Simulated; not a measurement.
# Pd3WC4: one candidate structure, part 2 of 2

Aim: relax Pd3WC4 from this start, VCu3S4 type (P-43m, No. 215), and see where it ends.

DFT PBE, scalar-relativistic, plane waves, PAW. The steps go on from the part before.

### 4 Relaxing cell and atoms

Contents of input.yaml:

```yaml
crystal:
  lattice:
    - [5.3131392734, 0.0, 0.0]
    - [0.0, 5.3131392734, 0.0]
    - [0.0, 0.0, 5.3131392734]
  atoms:
    - { symbol: Pd, position: [0.5, 0.0, 0.0] }
    - { symbol: Pd, position: [0.0, 0.5, 0.0] }
    - { symbol: Pd, position: [0.0, 0.0, 0.5] }
    - { symbol: W, position: [0.0, 0.0, 0.0] }
    - { symbol: C, position: [0.2100751546, 0.2100751546, 0.2100751546] }
    - { symbol: C, position: [0.2100751546, 0.7899248454, 0.7899248454] }
    - { symbol: C, position: [0.7899248454, 0.7899248454, 0.2100751546] }
    - { symbol: C, position: [0.7899248454, 0.2100751546, 0.7899248454] }
basis:
  ecutwfc: 420
kpoints:
  mp_grid: { grid: [8, 8, 8] }
hamiltonian:
  xc: pbe
scf:
  occupations: { method: gaussian, width: 0.1 }
output:
  forces: true
  stress: true
  eigenvalues: true
relax:
  adjacent_minimum: "off"
  f_tol: 0.01
  max_steps: 80
  cell: { stress_tol: 0.05 }
```

Command:

```sh
> dft run input.yaml --threads 1 --pin off --max-ram 2560MiB --backend cpu --events-out ev --progress --plain --runs-dir out
```

The program printed, shortened:

```text
Warning: RAYON_NUM_THREADS=1 ignored (pool sized by the plan → 1); use --threads N
[...]
Pseudopotentials: kind: paw
Pseudopotential: Pd, paw, valence charge 18, recommended cutoff 420 eV (normal), Pd.paw
Pseudopotential: W, paw, valence charge 14, recommended cutoff 420 eV (normal), W.paw
Pseudopotential: C, paw, valence charge 4, recommended cutoff 420 eV (normal), C.paw
Functional definition: PBE
[...]
Crystal: 8 atoms, lattice volume = 149.987 Å³
Basis set: ecut = 420 eV, 2945 PW (Γ), exchange–correlation on 72×72×72 points (8 copies of the dense FFT grid, shifted against one another)
Bands: 51, of which v1, the nominal top of the filled ones, is band 42 counted from 1 (41 counted from 0)
Symmetry: 24 space group operations
Space group: P-43m (ITA 215), of the structure as read, at distance tolerance 5.3e-5 Å
k-points: 35 of 512 (time reversal used)
[...]
  cell:  # Å, volume = 149.4356 Å³
    - [5.306620426114357, -6.419766481290786e-35, 2.32716534946791e-34]
    - [-8.024708101613482e-35, 5.306620426114357, 8.345696425678021e-34]
    - [1.6851887013388314e-34, 8.345696425678021e-34, 5.306620426114357]
  atoms:
    - { symbol: Pd, position: [0.49999999999999994, -1.0203027971744626e-20, -3.624843704040133e-35] }
    - { symbol: Pd, position: [-1.2082812346800444e-35, 0.49999999999999994, 4.228984321380155e-35] }
    - { symbol: Pd, position: [-3.624843704040133e-35, -1.0203027971744596e-20, 0.49999999999999994] }
    - { symbol: W, position: [-1.8124218520200666e-35, -1.0203027971744659e-20, 1.5103515433500555e-36] }
    - { symbol: C, position: [0.21046264385900293, 0.21046264385900293, 0.21046264385900293] }
    - { symbol: C, position: [0.21046264385900293, 0.7895373561409971, 0.7895373561409971] }
    - { symbol: C, position: [0.7895373561409971, 0.7895373561409971, 0.21046264385900293] }
    - { symbol: C, position: [0.7895373561409971, 0.21046264385900293, 0.7895373561409971] }
```

Wall time 86 s (1 thread of Arm Neoverse V1, shared host); peak memory 0.48 GiB.

The steps of the relaxation:

| step | E - E(step 1) (eV/cell) | largest force component (eV/Å) | pressure (GPa) | volume (Å³) |
| --- | --- | --- | --- | --- |
| 1 | 0.0000 | 0.0184 | -0.17 | 149.99 |
| 2 | -0.0011 | 0.0004 | 0.00 | 149.44 |
| 3 | -0.0006 | 0.0004 | -0.01 | 149.44 |

Step 1 is the start. Step 3 repeats the geometry before it on a plane-wave basis chosen anew for that cell, so its energy need not be comparable with the rows above.

|  | before | after | change |
| --- | --- | --- | --- |
| a (Å) | 5.313 | 5.307 | -0.1 % |
| b (Å) | 5.313 | 5.307 | -0.1 % |
| c (Å) | 5.313 | 5.307 | -0.1 % |
| volume (Å³/atom) | 18.75 | 18.68 | -0.4 % |
| shortest distance (Å) | 1.933 | 1.934 | +0.1 % |
| space group (0.01 Å) | P-43m | P-43m | same |

The run keeps the 24 symmetry operations of the start, so it could not have lowered the symmetry.

### 5 Results

What follows sums up all 2 parts. Changes of volume or cell count from the first structure of part 1.

Formation energies count from the elements, computed with the same settings in runs not shown here.

```
                          quantity                                                                      value
                              cell  a = 5.307 Å, b = 5.307 Å, c = 5.307 Å, α = 90.00°, β = 90.00°, γ = 90.00°
                       space group                                                            P-43m (No. 215)
                            volume                                                              18.68 Å³/atom
                   gap on the mesh                                                               none (metal)
formation energy from the elements                                                             +1.453 eV/atom
```

What this shows: The space group stayed P-43m, and from the first guess the volume went from 12.79 to 18.68 Å³/atom. The formation energy of +1.45 eV/atom is positive, so the elements lie lower than this structure; another structure of the compound can lie lower. Spin-orbit coupling is left out for W.
